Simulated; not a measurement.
# CH5FOSn (SMILES C[O][SnH2][F]) at RPA@PBE0/def2-SVP (core potential)

What is the vertical ionisation energy of CH5FOSn at RPA@PBE0/def2-SVP (core potential)? 

The calculation is run with an electronic-structure code.

97 further runs of the same task are left out: 97 set aside as unsound or not needed. Runs told in other sessions of the task aren't counted.

### Step 1. The molecule

CH5FOSn has 9 atoms, charge 0, and is taken as a singlet. SMILES: `C[O][SnH2][F]`. Geometry: relaxed at PBE0-D4/def2-TZVP. This is one conformer, not always the lowest.

Bond lengths: C1–O2 1.409 Å, O2–Sn3 1.945 Å, Sn3–F4 1.923 Å, C1–H5 1.093 Å, C1–H6 1.099 Å, C1–H7 1.096 Å, Sn3–H8 1.701 Å, Sn3–H9 1.692 Å. Some angles: C1–O2–Sn3 120.6°, O2–Sn3–F4 105.1°, O2–C1–H5 108.0°, O2–C1–H6 112.6°, O2–C1–H7 111.9°, O2–Sn3–H8 110.5°, O2–Sn3–H9 106.7°, F4–Sn3–H8 104.5°, F4–Sn3–H9 107.3°, H5–C1–H6 107.7°.

### Step 2. A single-point energy at RPA@PBE0/def2-SVP (core potential)

job.yaml reads:

```yaml
crystal:
  periodic: [false, false, false]
  atoms:
    - symbol: C
      position_ang: [0.518500, 1.372900, 0.070100]
    - symbol: O
      position_ang: [0.868000, 0.081800, -0.373800]
    - symbol: Sn
      position_ang: [-0.399500, -1.388400, -0.243800]
    - symbol: F
      position_ang: [-0.697400, -1.629400, 1.640500]
    - symbol: H
      position_ang: [1.313300, 2.060500, -0.231100]
    - symbol: H
      position_ang: [-0.420600, 1.731700, -0.373400]
    - symbol: H
      position_ang: [0.422100, 1.418200, 1.160900]
    - symbol: H
      position_ang: [-1.916000, -0.924300, -0.859900]
    - symbol: H
      position_ang: [0.399900, -2.769100, -0.806400]
basis:
  gaussian:
    orbitals: def2-SVP
hamiltonian:
  xc: pbe0
correlation:
  method: rpa
  frozen_orbitals: {C: 1, F: 1, H: 0, O: 1, Sn: 4}
accuracy: high
```

The run is started by

```console
$ dft run job.yaml --threads 1 --pin off --max-ram 3480MiB --events-out events.jsonl --progress --plain --runs-dir runs
```

The log of the run:

```text
Warning: RAYON_NUM_THREADS=1 ignored (pool sized by the plan → 1); use --threads N
Functional definition: PBE0
  name "PBE0"
  parameter a = 0.25
  parameter kappa = 0.804
  parameter beta = 0.06672455060314922
  exchange = (1 - a)*pbe_x(kappa = kappa, mu = beta*pi^2/3) + a*exact_x
  correlation = pbe_c(beta = beta)
2253 factors; integrals over basis functions are off by at most 3.4e-9 eV
mean field evaluation 1: about -11697.0699 eV, gradient 5.6e1 eV
mean field evaluation 2: about -11697.2467 eV, gradient 5.6e1 eV
mean field evaluation 4: about -11703.0142 eV, gradient 1.1e1 eV
mean field evaluation 8: about -11703.2740 eV, gradient 4.3e-1 eV
mean field evaluation 16: about -11703.2834 eV, gradient 3.8e-5 eV
mean field -11703.28337753 eV, -430.0877313539 hartree, gradient 4.9e-8 eV, S^2 0.000000; 0 other end points of the search recorded, 0 dependent functions left out
7 core orbitals not correlated: weight in the atoms' cores, before any rotation towards them, 1.000 or more for the frozen orbitals, at most 0.000 for the correlated occupied ones
reference -11652.76126227 eV, -428.2310778633 hartree; 18, 18 occupied and 68, 68 virtual orbitals, 2253 factors
Total energy: -11677.64435604 eV, -429.1455146927 hartree
```

It took 17 s on 1 thread of Arm Neoverse V2, shared host; peak memory 0.48 GiB.

### Step 3. The doublet cation

in.yaml reads:

```yaml
crystal:
  periodic: [false, false, false]
  atoms:
    - {symbol: C, position_ang: [0.518500, 1.372900, 0.070100]}
    - {symbol: O, position_ang: [0.868000, 0.081800, -0.373800]}
    - {symbol: Sn, position_ang: [-0.399500, -1.388400, -0.243800]}
    - {symbol: F, position_ang: [-0.697400, -1.629400, 1.640500]}
    - {symbol: H, position_ang: [1.313300, 2.060500, -0.231100]}
    - {symbol: H, position_ang: [-0.420600, 1.731700, -0.373400]}
    - {symbol: H, position_ang: [0.422100, 1.418200, 1.160900]}
    - {symbol: H, position_ang: [-1.916000, -0.924300, -0.859900]}
    - {symbol: H, position_ang: [0.399900, -2.769100, -0.806400]}
basis:
  gaussian:
    orbitals: def2-SVP
magnetization:
  spin_polarized: true
  initial_magnetization: 1
correlation:
  method: rpa
  frozen_orbitals: {C: 1, F: 1, H: 0, O: 1, Sn: 4}
accuracy: high
total_charge: 1
hamiltonian:
  xc: {name: PBE0}
```

The run is started by

```console
$ dft run in.yaml --threads 1 --pin off --max-ram 3480MiB --events-out events.jsonl --progress --plain --runs-dir runs
```

The log of the run, shortened:

```text
Warning: RAYON_NUM_THREADS=1 ignored (pool sized by the plan → 1); use --threads N
Functional definition: PBE0
  name "PBE0"
[...]
2254 factors; integrals over basis functions are off by at most 3.4e-9 eV
[...]
mean field -11693.11978746 eV, -429.7142263080 hartree, gradient 5.9e-8 eV, S^2 0.755153; 5 other end points of the search recorded, 0 dependent functions left out
7 core orbitals not correlated: weight in the atoms' cores, before any rotation towards them, 1.000 or more for the frozen orbitals, at most 0.000 for the correlated occupied ones
reference -11643.10973607 eV, -427.8763908174 hartree; 18, 17 occupied and 68, 69 virtual orbitals, 2254 factors
Total energy: -11667.39250415 eV, -428.7687660847 hartree
```

Run time: 47 s. Hardware: 1 thread of Arm Neoverse V2, shared host; peak memory 0.67 GiB.

### Step 4. Summary of results

Level: RPA@PBE0/def2-SVP (core potential), 7 core orbitals frozen.

| quantity | value |
| --- | --- |
| singlet CH5FOSn: total energy | -429.14551 Eh |
| singlet CH5FOSn: RPA correlation energy (valence) | -914.4 mEh |
| doublet cation: total energy | -428.76877 Eh |
| doublet cation: RPA correlation energy (valence) | -892.4 mEh |
| doublet cation: ⟨S²⟩ of the reference determinant | 0.755 |
| vertical ionisation energy (to the doublet cation) | 10.252 eV |

The vertical ionisation energy comes to 10.25 eV (989 kJ/mol).
